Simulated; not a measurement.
# Ge3Bi: candidate structures, part 2 of 3

2 trial structures of Ge3Bi are relaxed, then compared.

DFT PBE, scalar-relativistic, plane waves, PAW.

## Step 6: Coarse relaxation (candidate B)

input.yaml

```yaml
crystal:
  lattice:
    - [4.3459751284, 0.0, 0.0]
    - [0.0, 4.3459751284, 0.0]
    - [0.0, 0.0, 4.3459751284]
  atoms:
    - { symbol: Ge, position: [0.0, 0.5, 0.5] }
    - { symbol: Ge, position: [0.5, 0.0, 0.5] }
    - { symbol: Ge, position: [0.5, 0.5, 0.0] }
    - { symbol: Bi, position: [0.0, 0.0, 0.0] }
basis:
  ecutwfc: 420
kpoints:
  mp_grid: { grid: [4, 4, 4] }
hamiltonian:
  xc: pbe
scf:
  occupations: { method: gaussian, width: 0.1 }
  lower_state_search: "off"
output:
  forces: true
  stress: true
  eigenvalues: true
relax:
  adjacent_minimum: "off"
  f_tol: 0.04
  max_steps: 70
  cell: { stress_tol: 0.4 }
```

Launch:

```console
$ dft run input.yaml --threads 1 --pin off --max-ram 2560MiB --backend cpu --events-out ev --progress --plain --runs-dir out
```

Output:

```text
Warning: RAYON_NUM_THREADS=1 ignored (pool sized by the plan → 1); use --threads N
Engine: dft, x86_64-unknown-linux-gnu
Pseudopotentials: kind: paw
Pseudopotential: Ge, paw, valence charge 14, recommended cutoff 420 eV (normal), Ge.paw
Pseudopotential: Bi, paw, valence charge 15, recommended cutoff 420 eV (normal), Bi.paw
Functional definition: PBE
  parameter kappa = 0.804
  parameter beta = 0.06672455060314922
  exchange = pbe_x(kappa = kappa, mu = beta*pi^2/3)
  correlation = pbe_c(beta = beta)
Crystal: 4 atoms, lattice volume = 82.085 Å³
Basis set: ecut = 420 eV, 1575 PW (Γ), exchange–correlation on 60×60×60 points (8 copies of the dense FFT grid, shifted against one another)
Bands: 35, of which v1, the nominal top of the filled ones, is band 29 counted from 1 (28 counted from 0)
Symmetry: 48 space group operations
Space group: Pm-3m (ITA 221), of the structure as read, at distance tolerance 4.3e-5 Å
k-points: 10 of 64
Non-local potential: Ge, projectors of the file, l = 0: 2, l = 1: 2, l = 2: 3, l = 3: 1
Non-local potential: Bi, projectors of the file, l = 0: 2, l = 1: 2, l = 2: 2, l = 3: 2
PAW form: soft (Blöchl's): semilocal exchange-correlation on the pseudo side does not see the compensation charge
PAW one-centre angular grid: Ge, 590 points (default); XC on 64 Gauss nodes
PAW one-centre angular grid: Bi, 590 points (default); XC on 64 Gauss nodes
Initial density: superposition of atomic densities (neutral atoms: chi_scale 0, normalization atom), corrected by the library's trained network
Initial wavefunctions: pseudopotential atomic-orbital guess
Functional: x = pbe(κ = 0.804, μ = 0.2195149727645171), c = pbe(β = 0.06672455060314922)
SCF iter   1: F=—  HF=-25279.734915 eV  |F-HF|=—  |Δ(HF+E_count)|=         —  Δρ=1.37e-3  dr2=1.26e-3  ethr=1.77e-3  ⟨swp⟩=6.0  Hψ=1327  notcnv=0  defer=1
preconditioner: auto → Kerker (q_TF=auto, 2.567 Å⁻¹)  [metal: Δε(μ)=0.087 eV  Ē_g=21.812 eV  σ=0.100 eV  W_gap=0.42  n_scr=26 (ndim 8)  ℏωp=30.9 eV  f_vac=0.000  D(μ)=5.02/eV (n_scr^D=56)]
SCF iter   2: F=—  HF=-25279.733131 eV  |F-HF|=—  |Δ(HF+E_count)|=   1.78e-3  Δρ=7.17e-4  dr2=4.78e-4  ethr=2.22e-6  ⟨swp⟩=2.5  Hψ=695  notcnv=0  defer=1
SCF iter   3: F=—  HF=-25279.733134 eV  |F-HF|=—  |Δ(HF+E_count)|=   2.28e-6  Δρ=2.87e-4  dr2=7.68e-5  ethr=8.38e-7  ⟨swp⟩=3.0  Hψ=653  notcnv=0  defer=1
SCF iter   4: F=—  HF=-25279.733224 eV  |F-HF|=—  |Δ(HF+E_count)|=   9.08e-5  Δρ=9.84e-5  dr2=8.22e-6  ethr=1.35e-7  ⟨swp⟩=2.0  Hψ=621  notcnv=0  defer=1
SCF iter   5: F=—  HF=-25279.733222 eV  |F-HF|=—  |Δ(HF+E_count)|=   2.35e-6  Δρ=5.38e-5  dr2=2.14e-6  ethr=1.44e-8  ⟨swp⟩=2.0  Hψ=619  notcnv=0  defer=1
SCF iter   6: F=—  HF=-25279.733222 eV  |F-HF|=—  |Δ(HF+E_count)|=   1.86e-7  Δρ=1.82e-5  dr2=1.58e-7  ethr=3.76e-9  ⟨swp⟩=3.0  Hψ=627  notcnv=0  defer=1
SCF iter   7: F=-25279.733222 eV  HF=-25279.733222 eV  |F-HF|=1.14e-8  |Δ(HF+E_count)|=   4.95e-8  Δρ=6.22e-6  dr2=1.95e-8  ethr=1.75e-10  ⟨swp⟩=6.7  Hψ=1199  notcnv=0
SCF 1 converged in 7 iterations: F = -25279.733222 eV  dr2 = 1.95e-8
relax step   1: F+E_penalty+E_count = -25279.73322219 eV  Δ(F+E_penalty+E_count) = +0.000e0 eV  max|allowed force component| = 2.321e-29 eV/Å  Δτ_max = 0.0000 Å  P = +7.551 GPa  Ω = 82.085 Å³  (7 SCF iters, dr2 threshold 1.00e-7 eV, accepted)
Crystal: 4 atoms, lattice volume = 94.595 Å³
Basis set: ecut = 420 eV, 1839 PW (Γ), exchange–correlation on 60×60×60 points (8 copies of the dense FFT grid, shifted against one another)
Initial density: handed on by an earlier stage of this run
Initial wavefunctions: those handed on with the density
iter 1 solved again at ethr=7.60e-5 eV; its pass at ethr=3.10e-3 eV (dr2=4.33e-2 eV) is discarded
SCF iter   1: F=—  HF=-25279.925148 eV  |F-HF|=—  |Δ(HF+E_count)|=         —  Δρ=3.85e-3  dr2=4.76e-2  ethr=7.60e-5  ⟨swp⟩=1.9  Hψ=1841  notcnv=0
preconditioner: auto → Resta (q_TF=auto, 2.507 Å⁻¹)  ε∞=2.8  [insulator: Δε(μ)=0.119 eV  Ē_g=21.339 eV  σ=0.100 eV  W_gap=0.55  n_scr=26 (ndim 8)  ℏωp=28.8 eV  f_vac=0.000  D(μ)=3.26/eV (n_scr^D=26)  ε∞_Penn≈2.8]
SCF iter   2: F=—  HF=-25279.913119 eV  |F-HF|=—  |Δ(HF+E_count)|=   1.20e-2  Δρ=1.46e-3  dr2=4.32e-3  ethr=7.60e-5  ⟨swp⟩=2.0  Hψ=412  notcnv=0
preconditioner: auto → Kerker (q_TF=auto, 2.507 Å⁻¹)  [metal: Δε(μ)=0.105 eV  Ē_g=21.318 eV  σ=0.100 eV  W_gap=0.50  n_scr=26 (ndim 8)  ℏωp=28.8 eV  f_vac=0.000  D(μ)=3.86/eV (n_scr^D=26)]
SCF iter   3: F=—  HF=-25279.912119 eV  |F-HF|=—  |Δ(HF+E_count)|=   1.00e-3  Δρ=5.22e-4  dr2=1.63e-4  ethr=7.58e-6  ⟨swp⟩=2.0  Hψ=420  notcnv=0
SCF iter   4: F=—  HF=-25279.912226 eV  |F-HF|=—  |Δ(HF+E_count)|=   1.07e-4  Δρ=1.78e-4  dr2=3.29e-5  ethr=2.85e-7  ⟨swp⟩=2.1  Hψ=622  notcnv=0
SCF iter   5: F=—  HF=-25279.912216 eV  |F-HF|=—  |Δ(HF+E_count)|=   9.79e-6  Δρ=6.57e-5  dr2=3.88e-6  ethr=5.77e-8  ⟨swp⟩=2.0  Hψ=632  notcnv=0
SCF iter   6: F=-25279.912217 eV  HF=-25279.912217 eV  |F-HF|=7.81e-8  |Δ(HF+E_count)|=   5.52e-7  Δρ=1.46e-5  dr2=2.73e-7  ethr=7.02e-10  ⟨swp⟩=5.6  Hψ=1732  notcnv=0
SCF 2 converged in 6 iterations: F = -25279.912217 eV  dr2 = 2.73e-7
relax step   2: F+E_penalty+E_count = -25279.91221697 eV  Δ(F+E_penalty+E_count) = -1.790e-1 eV  max|allowed force component| = 4.454e-30 eV/Å  Δτ_max = 0.0000 Å  P = -1.451 GPa  Ω = 94.595 Å³  energy of the carried Pulay correction = -2.752e-3 eV  (6 SCF iters, dr2 threshold 4.00e-7 eV, accepted)
Crystal: 4 atoms, lattice volume = 92.327 Å³
iter 1 solved again at ethr=1.07e-6 eV; its pass at ethr=3.10e-3 eV (dr2=6.10e-4 eV) is discarded
SCF iter   1: F=—  HF=-25279.925378 eV  |F-HF|=—  |Δ(HF+E_count)|=         —  Δρ=5.11e-4  dr2=6.94e-4  ethr=1.07e-6  ⟨swp⟩=2.0  Hψ=1723  notcnv=0
preconditioner: auto → Kerker (q_TF=auto, 2.518 Å⁻¹)  [metal: Δε(μ)=0.115 eV  Ē_g=21.432 eV  σ=0.100 eV  W_gap=0.49  n_scr=26 (ndim 8)  ℏωp=29.2 eV  f_vac=0.000  D(μ)=5.40/eV (n_scr^D=56)]
SCF iter   2: F=—  HF=-25279.925280 eV  |F-HF|=—  |Δ(HF+E_count)|=   9.79e-5  Δρ=3.26e-4  dr2=3.01e-4  ethr=1.07e-6  ⟨swp⟩=1.0  Hψ=350  notcnv=0
SCF iter   3: F=—  HF=-25279.925328 eV  |F-HF|=—  |Δ(HF+E_count)|=   4.77e-5  Δρ=5.07e-5  dr2=4.49e-6  ethr=5.28e-7  ⟨swp⟩=2.0  Hψ=419  notcnv=0
SCF iter   4: F=—  HF=-25279.925328 eV  |F-HF|=—  |Δ(HF+E_count)|=   2.00e-7  Δρ=3.25e-5  dr2=1.21e-6  ethr=7.02e-10  ⟨swp⟩=7.8  Hψ=1773  notcnv=0
SCF iter   5: F=-25279.925327 eV  HF=-25279.925327 eV  |F-HF|=3.81e-8  |Δ(HF+E_count)|=   5.25e-7  Δρ=1.24e-5  dr2=2.36e-7  ethr=7.02e-10  ⟨swp⟩=4.6  Hψ=1270  notcnv=0
SCF 3 converged in 5 iterations: F = -25279.925327 eV  dr2 = 2.36e-7
relax step   3: F+E_penalty+E_count = -25279.92532738 eV  Δ(F+E_penalty+E_count) = -1.311e-2 eV  max|allowed force component| = 7.344e-29 eV/Å  Δτ_max = 0.0000 Å  P = -0.330 GPa  Ω = 92.327 Å³  energy of the carried Pulay correction = -2.282e-3 eV  (5 SCF iters, dr2 threshold 4.00e-7 eV, accepted)
Basis set: ecut = 420 eV, 1839 PW (Γ), exchange–correlation on 64×64×64 points (8 copies of the dense FFT grid, shifted against one another)
Initial wavefunctions: pseudopotential atomic-orbital guess (no wavefunctions were taken with the density)
iter 1 solved again at ethr=3.49e-7 eV; its pass at ethr=3.10e-3 eV (dr2=1.99e-4 eV) is discarded
SCF iter   1: F=—  HF=-25279.893467 eV  |F-HF|=—  |Δ(HF+E_count)|=         —  Δρ=2.69e-3  dr2=1.55e-4  ethr=3.49e-7  ⟨swp⟩=2.6  Hψ=2078  notcnv=0
preconditioner: auto → Kerker (q_TF=auto, 2.518 Å⁻¹)  [metal: Δε(μ)=0.121 eV  Ē_g=21.440 eV  σ=0.100 eV  W_gap=0.50  n_scr=26 (ndim 8)  ℏωp=29.2 eV  f_vac=0.000  D(μ)=5.22/eV (n_scr^D=56)]
SCF iter   2: F=—  HF=-25279.919164 eV  |F-HF|=—  |Δ(HF+E_count)|=   2.57e-2  Δρ=1.37e-3  dr2=3.77e-5  ethr=2.72e-7  ⟨swp⟩=2.0  Hψ=439  notcnv=0
SCF iter   3: F=—  HF=-25279.927849 eV  |F-HF|=—  |Δ(HF+E_count)|=   8.69e-3  Δρ=6.05e-5  dr2=3.59e-7  ethr=6.62e-8  ⟨swp⟩=2.0  Hψ=436  notcnv=0
SCF iter   4: F=—  HF=-25279.927848 eV  |F-HF|=—  |Δ(HF+E_count)|=   1.75e-6  Δρ=1.19e-5  dr2=1.32e-7  ethr=6.30e-10  ⟨swp⟩=2.0  Hψ=638  notcnv=0
SCF iter   5: F=—  HF=-25279.927848 eV  |F-HF|=—  |Δ(HF+E_count)|=   2.57e-8  Δρ=4.73e-6  dr2=4.08e-8  ethr=2.31e-10  ⟨swp⟩=2.0  Hψ=617  notcnv=0
SCF iter   6: F=-25279.927848 eV  HF=-25279.927848 eV  |F-HF|=1.46e-11  |Δ(HF+E_count)|=  4.00e-10  Δρ=9.52e-7  dr2=1.31e-9  ethr=4.49e-12  ⟨swp⟩=3.1  Hψ=1381  notcnv=0
SCF 4 converged in 6 iterations: F = -25279.927848 eV  dr2 = 1.31e-9
relax step   4: F+E_penalty+E_count = -25279.92784768 eV  Δ(F+E_penalty+E_count) = -2.520e-3 eV  max|allowed force component| = 3.113e-29 eV/Å  Δτ_max = 0.0000 Å  P = -0.302 GPa  Ω = 92.327 Å³  stress off target by 3.02e-1 GPa  SCF on the basis re-selected at this cell (its energy is not comparable with the rows above)  (6 SCF iters)
basis re-selected at this cell: Δ(F+E_penalty+E_count) = -2.520e-3 eV, ΔP = +0.028 GPa vs the last step (what re-selecting the basis moved, of the pressure what is left beyond the Pulay correction that the steps carried, after the strain that the cell walked since its last selection, with what the two solves' SCF thresholds leave and, on support functions, any second-order correction that the steps lacked; it is no measure of the basis error at this ecutwfc). The dense FFT grid was sized anew with the basis: this SCF ran on 32×32×32 points, the steps before it on 30×30×30, so part of this shift can come from that change (see relax.cell in the input reference). This SCF's stress stands 3.02e-1 GPa from its target on what of the cell is left free (relax.cell.stress_tol is 4.00e-1 GPa) and its largest allowed force component is 3.11e-29 eV/Å (relax.f_tol is 4.00e-2 eV/Å): within both
SCF converged after 6 iterations
Free energy (F): -25279.927848 eV
Harris-Foulkes:  -25279.927848 eV  (|F-HF|=1.46e-11)
Internal energy: -25279.901630 eV  (E = F + TS)
E sigma→0 (E₀):  -25279.914739 eV
Entropy (-TS):   -0.026218 eV (-6.554 meV/atom)
Fermi energy:    11.041700 eV
--- Per-component energies (eV) ---
  E_band       = -458.217424
  E_kinetic    = 629.847723
  E_local      = -8028.024423  (includes V_loc(G=0)·N_el)
  E_nonlocal   = 1802.903983
  E_hartree    = 3336.542584
  E_xc         = -376.943660
  E_vxc        = -336.118486  (∫ρ·V_xc dr)
  E_paw        = -16709.165232  (= ΣΔE_a)
  E_vpaw       = -1199.911987  (= ΣTr[D̂ρ^β])
  E_aug_tail   = 0.000281  (compensation charges beyond the density's cutoff)
  E_ewald      = -5935.062887
  E_smearing   = -0.026218  (= −TS)
  E_closure    = -0.000000  (closes the sum)
  Σ components = -25279.927848   (vs F -25279.927848, Δ=0.00e0)
--- Forces (eV/Å), atoms counted from 1 ---
  atom   1  Ge     0.00000000    -0.00000000     0.00000000
  atom   2  Ge    -0.00000000    -0.00000000     0.00000000
  atom   3  Ge    -0.00000000    -0.00000000     0.00000000
  atom   4  Bi    -0.00000000     0.00000000    -0.00000000
  max |Σ_I F_I| component: 8.01e-29 eV/Å
--- Stress (GPa, compression-positive) ---
       -0.302337       0.000000       0.000000
       -0.000000      -0.302337      -0.000000
        0.000000      -0.000000      -0.302337
  P = ⅓ Tr σ = -0.3023 GPa (-3.023 kbar)
--- Band table (eV; the first three rows and the last of 10) ---
  k-point 0: bands = ["-14.2100", "-14.2100", "-14.2100", "-14.2003", "-14.1886", "-14.1886", "-14.1757", "-14.1757", "-14.1757", "-14.1547", "-14.1547", "-14.1444", "-14.1318", "-14.1318", "-14.1318", "-12.2564", "-12.2564", "-12.2455", "-12.2455", "-12.2455", "-2.4732", "2.9563", "4.5020", "4.5020", "6.5155", "6.5155", "6.5155", "12.3133", "12.3133", "12.3133", "12.5969", "12.5969", "12.5969", "16.0556", "16.0556"]
  k-point 1: bands = ["-14.2078", "-14.1995", "-14.1995", "-14.1940", "-14.1873", "-14.1827", "-14.1777", "-14.1739", "-14.1739", "-14.1599", "-14.1542", "-14.1494", "-14.1428", "-14.1428", "-14.1318", "-12.2568", "-12.2518", "-12.2506", "-12.2506", "-12.2456", "-2.0722", "1.7287", "3.8328", "4.6292", "7.0113", "7.0113", "9.2067", "10.7197", "10.7197", "11.0783", "11.0991", "12.9318", "12.9318", "16.0967", "16.3722"]
  k-point 2: bands = ["-14.2052", "-14.1872", "-14.1827", "-14.1813", "-14.1813", "-14.1801", "-14.1736", "-14.1693", "-14.1693", "-14.1688", "-14.1643", "-14.1643", "-14.1578", "-14.1536", "-14.1318", "-12.2572", "-12.2557", "-12.2557", "-12.2472", "-12.2457", "-1.3404", "0.2630", "3.8951", "4.7722", "8.2139", "8.2139", "8.7646", "8.7646", "10.1352", "10.2584", "12.8421", "13.0124", "14.2996", "14.2996", "14.3374"]
  k-point 9: bands = ["-14.1985", "-14.1906", "-14.1906", "-14.1906", "-14.1881", "-14.1881", "-14.1881", "-14.1690", "-14.1690", "-14.1602", "-14.1602", "-14.1602", "-14.1399", "-14.1399", "-14.1399", "-12.2585", "-12.2585", "-12.2585", "-12.2384", "-12.2384", "0.0190", "2.7902", "2.7902", "2.7902", "5.3066", "5.3066", "5.3066", "5.9655", "15.6359", "15.6359", "15.6359", "16.0105", "16.0105", "16.5055", "16.5055"]
--- Relaxed structure (3 steps of the walk, 3 accepted, 1 SCFs on fresh bases) ---
  F+E_penalty+E_count = -25279.92784768 eV   max|allowed force component| = 3.113e-29 eV/Å   (the final SCF, on the basis selected at the relaxed cell)
  cell:  # Å, volume = 92.3270 Å³
    - [4.519700339198179, -6.2592723192585165e-34, -1.2839532962581571e-33]
    - [-6.2592723192585165e-34, 4.519700339198179, 3.209883240645393e-35]
    - [-1.2839532962581571e-33, 3.209883240645393e-35, 4.519700339198179]
  atoms:
    - { symbol: Ge, position: [-3.69293788598603e-36, 0.49999999999999994, 0.49999999999999994] }
    - { symbol: Ge, position: [0.49999999999999994, -9.57855764179086e-36, 0.49999999999999994] }
    - { symbol: Ge, position: [0.49999999999999994, 0.49999999999999994, -9.001536097094718e-36] }
    - { symbol: Bi, position: [-6.277994406180997e-35, 4.7315766664237445e-36, 3.923746503860057e-36] }
```

Wall time 4.6 s (1 thread of Intel Xeon 6975P-C (Granite Rapids), shared host); peak memory 0.39 GiB.

The steps of the relaxation:

```csv
step,E - E(step 1) (eV/cell),largest force component (eV/Å),pressure (GPa),volume (Å³)
1,0.0000,0.0000,7.55,82.08
2,-0.1790,0.0000,-1.45,94.59
3,-0.1921,0.0000,-0.33,92.33
4,-0.1946,0.0000,-0.30,92.33
```

Step 1 is the start. Step 4 repeats the geometry before it on a plane-wave basis chosen anew for that cell, so its energy need not be comparable with the rows above.

|  | before | after | change |
| --- | --- | --- | --- |
| a (Å) | 4.346 | 4.520 | +4.0 % |
| b (Å) | 4.346 | 4.520 | +4.0 % |
| c (Å) | 4.346 | 4.520 | +4.0 % |
| volume (Å³/atom) | 20.52 | 23.08 | +12.5 % |
| shortest distance (Å) | 3.073 | 3.196 | +4.0 % |
| space group (0.01 Å) | Pm-3m | Pm-3m | same |

The run keeps the 48 symmetry operations of the start, so it could not have lowered the symmetry.

## Step 7: The relaxation (candidate B)

input.yaml

```yaml
crystal:
  lattice:
    - [4.5197003392, 0.0, 0.0]
    - [0.0, 4.5197003392, 0.0]
    - [0.0, 0.0, 4.5197003392]
  atoms:
    - { symbol: Ge, position: [0.0, 0.5, 0.5] }
    - { symbol: Ge, position: [0.5, 0.0, 0.5] }
    - { symbol: Ge, position: [0.5, 0.5, 0.0] }
    - { symbol: Bi, position: [0.0, 0.0, 0.0] }
basis:
  ecutwfc: 420
kpoints:
  mp_grid: { grid: [10, 10, 10] }
hamiltonian:
  xc: pbe
scf:
  occupations: { method: gaussian, width: 0.1 }
output:
  forces: true
  stress: true
  eigenvalues: true
relax:
  adjacent_minimum: "off"
  f_tol: 0.01
  max_steps: 80
  cell: { stress_tol: 0.05 }
```

Launch:

```console
$ dft run input.yaml --threads 1 --pin off --max-ram 2560MiB --backend cpu --events-out ev --progress --plain --runs-dir out
```

Output, shortened:

```text
Warning: RAYON_NUM_THREADS=1 ignored (pool sized by the plan → 1); use --threads N
[...]
Pseudopotentials: kind: paw
Pseudopotential: Ge, paw, valence charge 14, recommended cutoff 420 eV (normal), Ge.paw
Pseudopotential: Bi, paw, valence charge 15, recommended cutoff 420 eV (normal), Bi.paw
Functional definition: PBE
[...]
Crystal: 4 atoms, lattice volume = 92.327 Å³
[...]
  cell:  # Å, volume = 91.9889 Å³
    - [4.514175654101681, -3.851859888774472e-34, 2.5679065925163143e-34]
    - [-2.5679065925163143e-34, 4.514175654101681, 0.0]
    - [2.5679065925163143e-34, 0.0, 4.514175654101681]
  atoms:
    - { symbol: Ge, position: [7.490372096160374e-37, 0.5, 0.5] }
    - { symbol: Ge, position: [0.5, -5.6871343692824205e-37, 0.5] }
    - { symbol: Ge, position: [0.5, 0.5, 5.548423774910351e-37] }
    - { symbol: Bi, position: [7.490372096015052e-37, -9.709741605983006e-38, -3.3290542649655537e-37] }
```

Wall time 18 s (1 thread of Intel Xeon 6975P-C (Granite Rapids), shared host); peak memory 0.48 GiB.

Relaxation path:

| step | E - E(step 1) (eV/cell) | largest force component (eV/Å) | pressure (GPa) | volume (Å³) |
| --- | --- | --- | --- | --- |
| 1 | 0.0000 | 0.0000 | -0.20 | 92.33 |
| 2 | -0.0003 | 0.0000 | 0.07 | 91.87 |
| 3 | -0.0003 | 0.0000 | 0.00 | 91.99 |
| 4 | -0.0002 | 0.0000 | 0.00 | 91.99 |

Step 1 is the start. Step 4 repeats the geometry before it on a plane-wave basis chosen anew for that cell, so its energy need not be comparable with the rows above.

|  | before | after | change |
| --- | --- | --- | --- |
| a (Å) | 4.520 | 4.514 | -0.1 % |
| b (Å) | 4.520 | 4.514 | -0.1 % |
| c (Å) | 4.520 | 4.514 | -0.1 % |
| volume (Å³/atom) | 23.08 | 23.00 | -0.4 % |
| shortest distance (Å) | 3.196 | 3.192 | -0.1 % |
| space group (0.01 Å) | Pm-3m | Pm-3m | same |

Forces and stress were held to the start's 48 operations: a distortion of lower symmetry was not tested.

## Step 8: Stability test: the unmoved cell on a coarse mesh (candidate B)

input.yaml

```yaml
crystal:
  lattice:
    - [-4.5141756541, 0.0, 0.0]
    - [0.0, 0.0, -4.5141756541]
    - [0.0, -9.0283513082, 0.0]
  atoms:
    - { symbol: Ge, position: [1.0, 0.5, 0.75] }
    - { symbol: Ge, position: [1.0, 0.5, 0.25] }
    - { symbol: Ge, position: [0.5, 0.5, 0.5] }
    - { symbol: Ge, position: [0.5, 0.5, 0.0] }
    - { symbol: Ge, position: [0.5, 1.0, 0.75] }
    - { symbol: Ge, position: [0.5, 1.0, 0.25] }
    - { symbol: Bi, position: [1.0, 1.0, 0.5] }
    - { symbol: Bi, position: [1.0, 1.0, 0.0] }
basis:
  ecutwfc: 420
kpoints:
  mp_grid: { grid: [6, 6, 4] }
hamiltonian:
  xc: pbe
scf:
  occupations: { method: gaussian, width: 0.1 }
output:
  forces: true
  stress: true
  eigenvalues: true
```

Launch:

```console
$ dft run input.yaml --threads 1 --pin off --max-ram 2560MiB --backend cpu --events-out ev --progress --plain --runs-dir out
```

Output, shortened:

```text
[...]
SCF converged after 7 iterations
Free energy (F): -50560.193299 eV
[...]
E sigma→0 (E₀):  -50560.180973 eV
Entropy (-TS):   -0.024653 eV (-3.082 meV/atom)
Fermi energy:    10.697742 eV
[...]
--- Forces (eV/Å), atoms counted from 1 ---
  atom   1  Ge     0.00000000     0.00000000     0.00000000
  atom   2  Ge     0.00000000     0.00000000     0.00000000
  atom   3  Ge    -0.00000000    -0.00000000    -0.00000000
[...]
  atom   5  Ge     0.00000000     0.00000000     0.00000000
  atom   6  Ge     0.00000000     0.00000000     0.00000000
  atom   7  Bi    -0.00000000    -0.00000000    -0.00000000
  atom   8  Bi    -0.00000000     0.00000000    -0.00000000
[...]
--- Stress (GPa, compression-positive) ---
        1.023071       0.000000       0.000000
        0.000000      -1.286163       0.000000
       -0.000000       0.000000       1.023071
  P = ⅓ Tr σ = 0.2533 GPa (2.533 kbar)
--- Band table (eV; the first three rows and the last of 30) ---
[...]
```

Run time: 8.8 s. Hardware: 1 thread of Intel Xeon 6975P-C (Granite Rapids), shared host; peak memory 0.61 GiB.

The cell is 2 times the relaxed one, so that distortions of longer period can show.

[end of part 2 of 3]
